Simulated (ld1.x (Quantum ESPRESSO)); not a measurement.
# Pseudopotential generation for Te: TM, PBEsol

Do these settings give a usable potential? It is generated, then checked for transferability, scattering, ghosts and hardness.

The numbers are computed with ld1.x (Quantum ESPRESSO) 7.5 (PBEsol, scalar-relativistic, spin-unpolarised reference atom).

### Step 1. Settings

The settings as typed:

```json
{
 "element": "tellurium (Te, Z = 52)",
 "type": "norm-conserving Troullier–Martins (Kleinman–Bylander form)",
 "frozen core": "[Kr] 4d10",
 "valence charge": "6",
 "reference configuration": "5s1.5 5p4.5",
 "partial waves": "5s (bound): rc 1.50 bohr; 5d channel at 0.35 Ry: rc 2.10 bohr; 5p (bound): rc 2.40 bohr",
 "local potential": "the p channel",
 "core correction": "Bessel-smoothed model core inside 1.25 bohr"
}
```

### Step 2. Generation

Te.in

```
 &input
   title='Te', zed=52., rel=1, dft='PBESOL', iswitch=3,
   config='[Kr] 4d10 5s1.5 5p4.5 5d-2',
   nld=3, rlderiv=2.60, eminld=-3.0, emaxld=5.0, deld=0.02
 /
 &inputp
   pseudotype=2, tm=.true., lloc=1,
   nlcc=.true., new_core_ps=.true., rcore=1.25,
   file_pseudopw='Te.UPF', file_wfcaegen='ae.wfc', file_wfcncgen='nc.wfc', file_beta='beta', file_chi='chi'
 /
3
5S  1  0   1.50   0.00  1.50  1.50  0.0
5D  3  2  -2.00   0.35  2.10  2.10  0.0
5P  2  1   4.50   0.00  2.40  2.40  0.0
 &test
   configts(1)='5s1.5 5p4.5'
 /
```

Launch:

```sh
$ ld1.x < Te.in > Te.out
```

The output, Te.out (without the banner and most projector matrices):

```text
     Program LD1 v.7.5
     --------------------------- All-electron run ----------------------------

     Te
     scalar relativistic calculation

     atomic number is 52.00
     dft =PBESOL   lsd =0 sic =0 latt =0  beta=0.20 tr2=1.0E-14
     Exchange-correlation= PBESOL
                           (   1   4  10   8   0   0   0)
     mesh =1245 r(mesh) =  99.36066 a.u. xmin = -7.00 dx = 0.01250
     1 Ry =  13.60569312 eV, c = 137.03599908

     n l     nl                  e(Ry)          e(Ha)          e(eV)
     1 0     1S 1( 2.00)     -2323.5860     -1161.7930    -31613.9981
     2 0     2S 1( 2.00)      -356.3849      -178.1924     -4848.8633
     2 1     2P 1( 6.00)      -319.9784      -159.9892     -4353.5278
     3 0     3S 1( 2.00)       -70.9460       -35.4730      -965.2700
     3 1     3P 1( 6.00)       -59.1138       -29.5569      -804.2836
     4 0     4S 1( 2.00)       -12.1170        -6.0585      -164.8597
     4 1     4P 1( 6.00)        -8.4480        -4.2240      -114.9413
     3 2     3D 1(10.00)       -41.2120       -20.6060      -560.7180
     4 2     4D 1(10.00)        -3.1066        -1.5533       -42.2680
     5 0     5S 1( 1.50)        -1.1418        -0.5709       -15.5344
     5 1     5P 1( 4.50)        -0.4592        -0.2296        -6.2477

     final scf error:  6.5E-15 reached in  25 iterations

     Etot =  -13582.834531 Ry,   -6791.417265 Ha, -184803.878365 eV

     Ekin =   14230.605467 Ry,    7115.302733 Ha,  193617.250932 eV
     Encl =  -32861.560106 Ry,  -16430.780053 Ha, -447104.302345 eV
     Eh   =    5393.255251 Ry,    2696.627625 Ha,   73378.975878 eV
     Exc  =    -345.135142 Ry,    -172.567571 Ha,   -4695.802830 eV

     normalization and overlap integrals

     s(1S/1S) =  1.000000  <r> =   0.0278  <r2> =    0.0010  r(max) =   0.0178
     s(2S/2S) =  1.000000  <r> =   0.1199  <r2> =    0.0169  r(max) =   0.1014
     s(2P/2P) =  1.000000  <r> =   0.1048  <r2> =    0.0134  r(max) =   0.0810
     s(3S/3S) =  1.000000  <r> =   0.3223  <r2> =    0.1187  r(max) =   0.2934
     s(3P/3P) =  1.000000  <r> =   0.3204  <r2> =    0.1191  r(max) =   0.2861
     s(4S/4S) =  1.000000  <r> =   0.7646  <r2> =    0.6609  r(max) =   0.7038
     s(4P/4P) =  1.000000  <r> =   0.8211  <r2> =    0.7691  r(max) =   0.7399
     s(3D/3D) =  1.000000  <r> =   0.2969  <r2> =    0.1044  r(max) =   0.2372
     s(4D/4D) =  1.000000  <r> =   0.9715  <r2> =    1.1098  r(max) =   0.8076
     s(5S/5S) =  1.000000  <r> =   2.0732  <r2> =    4.8814  r(max) =   1.7972
     s(5P/5P) =  1.000000  <r> =   2.6368  <r2> =    8.0500  r(max) =   2.1679

     ------------------------ End of All-electron run ------------------------

     --------------------- Generating NC pseudopotential ---------------------

      Generating local pot.: lloc=1, matching radius rcloc =   2.4000

      Computing core charge for nlcc:

       r > 1.25 : true rho core
      Core charge pseudized with two Bessel functions
      Integrated core pseudo-charge :  22.62

      Wfc   5S  rcut= 1.490  Using Troullier-Martins method

      Wfc   5D  rcut= 2.114  Using Troullier-Martins method

     ------------------- End of pseudopotential generation -------------------

     [... the all-electron block is printed once more ...]


     Computing logarithmic derivative in   2.59874
     Computing logarithmic derivative in   2.59874
     Computing the partial wave expansion
     R is outside the sphere for l=    0 j= 0.00
       no projector for channel:   1
     R is outside the sphere for l=    2 j= 0.00

     ---------------------- Testing the pseudopotential ----------------------

     Te
     scalar relativistic calculation

     atomic number is 52.00   valence charge is  6.00
     dft =PBESOL   lsd =0 sic =0 latt =0  beta=0.20 tr2=1.0E-14
     mesh =1245 r(mesh) =  99.36066 xmin = -7.00 dx = 0.01250

     n l     nl             e AE (Ry)        e PS (Ry)    De AE-PS (Ry)
     1 0     5S   1( 1.50)       -1.14176       -1.14175       -0.00000
     2 1     5P   1( 4.50)       -0.45920       -0.45920        0.00000

     eps = 2.9E-16  iter =  4

     Etot =  -13582.834531 Ry,   -6791.417265 Ha, -184803.878365 eV
     Etotps =   -68.444098 Ry,     -34.222049 Ha,    -931.229387 eV

     Ekin =       4.754631 Ry,       2.377315 Ha,      64.690046 eV
     Encl =     -29.172538 Ry,     -14.586269 Ha,    -396.912602 eV
     Ehrt =      13.020744 Ry,       6.510372 Ha,     177.156253 eV
     Ecxc =     -56.789417 Ry,     -28.394708 Ha,    -772.659377 eV
     (Ecc =     -52.410655 Ry,     -26.205327 Ha,    -713.083282 eV)
     Epseu=      -0.257518 Ry,      -0.128759 Ha,      -3.503708 eV

     ---------------------- End of pseudopotential test ----------------------
```

Wall time 1.3 s (1 thread of Neoverse-V1, shared host). This counts the later configuration tests of the new file too.

Partial waves on a coarse radial grid (AE all-electron, PS pseudo):

```
r (bohr)    5s AE   5s PS
   0.120  -0.0762  0.0551
   0.240   0.2654  0.1063
   0.360   0.0248  0.1501
   0.480  -0.2903  0.1851
   0.600  -0.4042  0.2134
   0.720  -0.3241  0.2405
   0.840  -0.1356  0.2748
   0.960   0.0865  0.3257
   1.080   0.2964  0.4011
   1.200   0.4724  0.5011
   1.320   0.6075  0.6105
   1.440   0.7027  0.7027
   1.560   0.7628  0.7628
   1.680   0.7937  0.7937
   1.800   0.8015  0.8015
   1.920   0.7913  0.7913
   2.040   0.7679  0.7679
   2.160   0.7350  0.7350
   2.280   0.6958  0.6958
   2.400   0.6528  0.6528
   2.520   0.6079  0.6079
   2.640   0.5624  0.5624
   2.760   0.5176  0.5176
   2.880   0.4742  0.4742
   3.000   0.4327  0.4327
   3.120   0.3935  0.3935
```

### Step 3. Configuration tests

Te.test.in

```
 &input
   title='Te', zed=52., rel=1, dft='PBESOL', iswitch=2,
   config='[Kr] 4d10 5s1.5 5p4.5 5d-2'
 /
 &test
   file_pseudo='Te.UPF', nconf=8,
   configts(1)='5s1.5 5p4.5',
   configts(2)='5s2 5p4',
   configts(3)='5s2 5p3',
   configts(4)='5s2 5p2',
   configts(5)='5s2 5p1',
   configts(6)='5s1 5p4',
   configts(7)='5s2 5p0',
   configts(8)='5s1 5p5'
 /
```

Launch:

```sh
$ ld1.x < Te.test.in > Te.test.out
```

Te.test.out, the pseudopotential blocks:

```text
     ---------------------- Testing the pseudopotential ----------------------

     Te
     scalar relativistic calculation

     atomic number is 52.00   valence charge is  6.00
     dft =PBESOL   lsd =0 sic =0 latt =0  beta=0.20 tr2=1.0E-14
     mesh =1245 r(mesh) =  99.36066 xmin = -7.00 dx = 0.01250

     n l     nl             e AE (Ry)        e PS (Ry)    De AE-PS (Ry)
     1 0     5S   1( 1.50)       -1.14176       -1.14175       -0.00000
     2 1     5P   1( 4.50)       -0.45920       -0.45920        0.00000

     eps = 1.1E-15  iter =  4

     Etot =  -13582.834531 Ry,   -6791.417265 Ha, -184803.878365 eV
     Etotps =   -68.444097 Ry,     -34.222049 Ha,    -931.229381 eV

     Ekin =       4.754631 Ry,       2.377316 Ha,      64.690053 eV
     Encl =     -29.172538 Ry,     -14.586269 Ha,    -396.912603 eV
     Ehrt =      13.020745 Ry,       6.510372 Ha,     177.156254 eV
     Ecxc =     -56.789417 Ry,     -28.394708 Ha,    -772.659377 eV
     (Ecc =     -52.410655 Ry,     -26.205327 Ha,    -713.083282 eV)
     Epseu=      -0.257518 Ry,      -0.128759 Ha,      -3.503709 eV

     ---------------------- End of pseudopotential test ----------------------

     ---------------------- Testing the pseudopotential ----------------------

     Te
     [...]
     n l     nl             e AE (Ry)        e PS (Ry)    De AE-PS (Ry)
     1 0     5S   1( 2.00)       -1.11363       -1.11294       -0.00069
     2 1     5P   1( 4.00)       -0.43862       -0.43867        0.00006

     eps = 2.6E-15  iter =  9

     Etot =  -13583.173909 Ry,   -6791.586954 Ha, -184808.495841 eV
     Etotps =   -68.783309 Ry,     -34.391655 Ha,    -935.844600 eV
     dEtot_ae =      -0.339378 Ry
     dEtot_ps =      -0.339212 Ry,   Delta E=      -0.000166 Ry

     [...]
     ---------------------- End of pseudopotential test ----------------------

     ---------------------- Testing the pseudopotential ----------------------

     Te
     [...]
     n l     nl             e AE (Ry)        e PS (Ry)    De AE-PS (Ry)
     1 0     5S   1( 2.00)       -1.72772       -1.72690       -0.00082
     2 1     5P   1( 3.00)       -1.00816       -1.00813       -0.00003

     eps = 3.1E-15  iter = 11

     Etot =  -13582.457072 Ry,   -6791.228536 Ha, -184798.742778 eV
     Etotps =   -68.066312 Ry,     -34.033156 Ha,    -926.089350 eV
     dEtot_ae =       0.377459 Ry
     dEtot_ps =       0.377785 Ry,   Delta E=      -0.000327 Ry

     [...]
     ---------------------- End of pseudopotential test ----------------------

     ---------------------- Testing the pseudopotential ----------------------

     Te
     [...]
     n l     nl             e AE (Ry)        e PS (Ry)    De AE-PS (Ry)
     1 0     5S   1( 2.00)       -2.41080       -2.41105        0.00025
     2 1     5P   1( 2.00)       -1.64323       -1.64393        0.00071

     eps = 9.5E-15  iter =  7

     Etot =  -13581.136391 Ry,   -6790.568195 Ha, -184780.773992 eV
     Etotps =   -66.745060 Ry,     -33.372530 Ha,    -908.112808 eV
     dEtot_ae =       1.698140 Ry
     dEtot_ps =       1.699037 Ry,   Delta E=      -0.000897 Ry

     [...]
     ---------------------- End of pseudopotential test ----------------------

     ---------------------- Testing the pseudopotential ----------------------

     Te
     [...]
     n l     nl             e AE (Ry)        e PS (Ry)    De AE-PS (Ry)
     1 0     5S   1( 2.00)       -3.14526       -3.14929        0.00403
     2 1     5P   1( 1.00)       -2.32733       -2.33088        0.00355

     eps = 7.4E-16  iter =  7

     Etot =  -13579.155171 Ry,   -6789.577586 Ha, -184753.818130 eV
     Etotps =   -64.761434 Ry,     -32.380717 Ha,    -881.124191 eV
     dEtot_ae =       3.679359 Ry
     dEtot_ps =       3.682664 Ry,   Delta E=      -0.003304 Ry

     [...]
     ---------------------- End of pseudopotential test ----------------------

     ---------------------- Testing the pseudopotential ----------------------

     Te
     [...]
     n l     nl             e AE (Ry)        e PS (Ry)    De AE-PS (Ry)
     1 0     5S   1( 1.00)       -1.78516       -1.78648        0.00133
     2 1     5P   1( 4.00)       -1.05345       -1.05369        0.00024

     eps = 6.2E-15  iter = 17

     Etot =  -13581.731441 Ry,   -6790.865720 Ha, -184788.870063 eV
     Etotps =   -67.340530 Ry,     -33.670265 Ha,    -916.214585 eV
     dEtot_ae =       1.103090 Ry
     dEtot_ps =       1.103567 Ry,   Delta E=      -0.000477 Ry

     [...]
     ---------------------- End of pseudopotential test ----------------------

     ---------------------- Testing the pseudopotential ----------------------

     Te
     [...]
     n l     nl             e AE (Ry)        e PS (Ry)    De AE-PS (Ry)
     1 0     5S   1( 2.00)       -3.91848       -3.93147        0.01299  !
     2 1     5P   1( 0.00)       -3.04816       -3.05880        0.01064  !

     eps = 1.2E-16  iter =  7

     Etot =  -13576.470756 Ry,   -6788.235378 Ha, -184717.294797 eV
     Etotps =   -62.069686 Ry,     -31.034843 Ha,    -844.501100 eV
     dEtot_ae =       6.363775 Ry
     dEtot_ps =       6.374411 Ry,   Delta E=      -0.010636 Ry

     [...]
     ---------------------- End of pseudopotential test ----------------------

     ---------------------- Testing the pseudopotential ----------------------

     Te
     [...]
     n l     nl             e AE (Ry)        e PS (Ry)    De AE-PS (Ry)
     1 0     5S   1( 1.00)       -1.16895       -1.16979        0.00085
     2 1     5P   1( 5.00)       -0.47910       -0.47909       -0.00000

     eps = 2.4E-15  iter =  9

     Etot =  -13582.491441 Ry,   -6791.245721 Ha, -184799.210392 eV
     Etotps =   -68.100780 Ry,     -34.050390 Ha,    -926.558318 eV
     dEtot_ae =       0.343090 Ry
     dEtot_ps =       0.343317 Ry,   Delta E=      -0.000227 Ry

     [...]
     ---------------------- End of pseudopotential test ----------------------
```

Energies count from the reference configuration 5s1.5 5p4.5; the error is all-electron less pseudo.

```csv
valence configuration,charge,ΔE all-electron (eV),error AE − PS (meV)
5s2 5p4,0,-4.617,-2.3
5s2 5p3,+1,5.136,-4.4
5s2 5p2,+2,23.104,-12
5s2 5p1,+3,50.060,-45
5s1 5p4,+1,15.008,-6.5
5s2 5p0,+4,86.584,-145
5s1 5p5,0,4.668,-3.1
```

### Step 4. Does it scatter like the atom?

Taken from the files of the generation run. The phase is arctan(r·u′/u) with u = r·R, unwrapped, with energies in Ry. A pole is an energy at which the radial function vanishes at the test radius. The pseudo phase is shifted by a multiple of π to meet the all-electron one at the reference energy. Levels narrower than the energy grid can be missing from the poles. The last column is the largest difference on the grid between −1 and +1 Ry.

| channel | radius (bohr) | reference (Ry) | poles AE | poles PS | window around the reference with phases within 0.05 rad (Ry) | largest difference near zero (rad) |
| --- | --- | --- | --- | --- | --- | --- |
| s | 2.60 | -1.14 | -0.13 | -0.18, 3.85 | below 0.9 | 0.042 |
| p | 2.60 | -0.46 | 1.18 | 1.13 | below 2.9 | 0.005 |
| d | 2.60 | 0.35 | 3.47 | 3.14 | -2.9 to 4.3 | 0.016 |

Phases (rad) along the scan:

```csv
E (Ry),s AE,s PS,d AE,d PS
-3.00,1.246,1.243,1.446,1.349
-2.52,1.160,1.156,1.353,1.330
-2.04,0.959,0.952,1.319,1.306
-1.56,0.160,0.150,1.282,1.273
-1.08,-1.122,-1.122,1.233,1.225
-0.60,-1.450,-1.454,1.157,1.151
-0.12,-1.573,-1.583,1.020,1.017
0.36,-1.646,-1.667,0.714,0.714
0.84,-1.704,-1.746,-0.070,-0.087
1.32,-1.762,-1.860,-0.915,-0.949
1.80,-1.832,-2.145,-1.255,-1.287
2.28,-1.934,-3.542,-1.405,-1.436
2.76,-2.122,-4.416,-1.490,-1.522
3.24,-2.569,-4.607,-1.548,-1.583
3.72,-3.505,-4.694,-1.593,-1.633
4.20,-4.126,-4.753,-1.633,-1.681
4.68,-4.370,-4.804,-1.673,-1.734
```

### Step 5. Cutoff and ghost test in a Bessel basis

A separate test, outside the generator: the pseudo-atom's Hamiltonian at the reference potential is diagonalised in spherical Bessel functions j_l(qr) that vanish at 20 bohr, with q² up to the cutoff.

All-electron valence levels (Ry): 5s -1.1418, 5p -0.4592. The lowest levels of each channel (Ry) by cutoff; the last column sums, over occupied levels, occupation times the distance from the level at 400 Ry. A positive value at high cutoff is not a bound level.

```
cutoff (Ry)     s #1      d #1     p #1    f #1  Σ f·Δε (mRy)
          8  -1.0811   -0.1105  -0.4457  0.1136         151.9
         18  -1.0993  -18.5823  -0.4587  0.1136          65.9
         35  -1.1349  -59.8196  -0.4592  0.1136          10.3
         40  -1.1355  -61.5491  -0.4592  0.1136           9.4
         50  -1.1369  -62.0488  -0.4592  0.1136           7.2
         80  -1.1408  -62.4448  -0.4592  0.1136           1.5
        100  -1.1412  -62.4746  -0.4592  0.1136           0.9
        120  -1.1415  -62.5152  -0.4592  0.1136           0.4
        400  -1.1418  -62.5243  -0.4592  0.1136           0.0
```

The sum stays within 10 mRy from 40 Ry and within 1 mRy from 100 Ry. The sum leaves out empty levels, which can need more. Ghost test: ghost state, bound below the all-electron valence or empty levels of the same l: d at -850.7 eV.

### Step 6. Outcome

| quantity | value |
| --- | --- |
| cutoffs for 10 and 1 mRy, occupied levels | 40 Ry and 100 Ry |
| bound ghosts | d at -850.69 eV |
| largest test error (AE − PS) | -145 meV, for 5s2 5p0 |
| largest phase difference near zero energy, channels read | 0.042 rad |

It has a bound ghost (d), a state that the atom doesn't have, and that rules the file out. By total energies transferability is fair for so large an energy: the largest error is 145 meV on 86.6 eV, for 5s2 5p0. That test lies far up in energy; among those under 40 eV, nearer to bonding, the largest error is 12 meV. By its cutoff, 40 Ry for the looser tolerance, it is of middling hardness. The slowest occupied level is 5s: taken alone it needs 90 Ry to come within 1 mRy, against 15 Ry for 5p. Near zero energy the largest phase difference among the channels read is 0.04 rad, in the s channel. All of this concerns the isolated atom, not yet a solid.
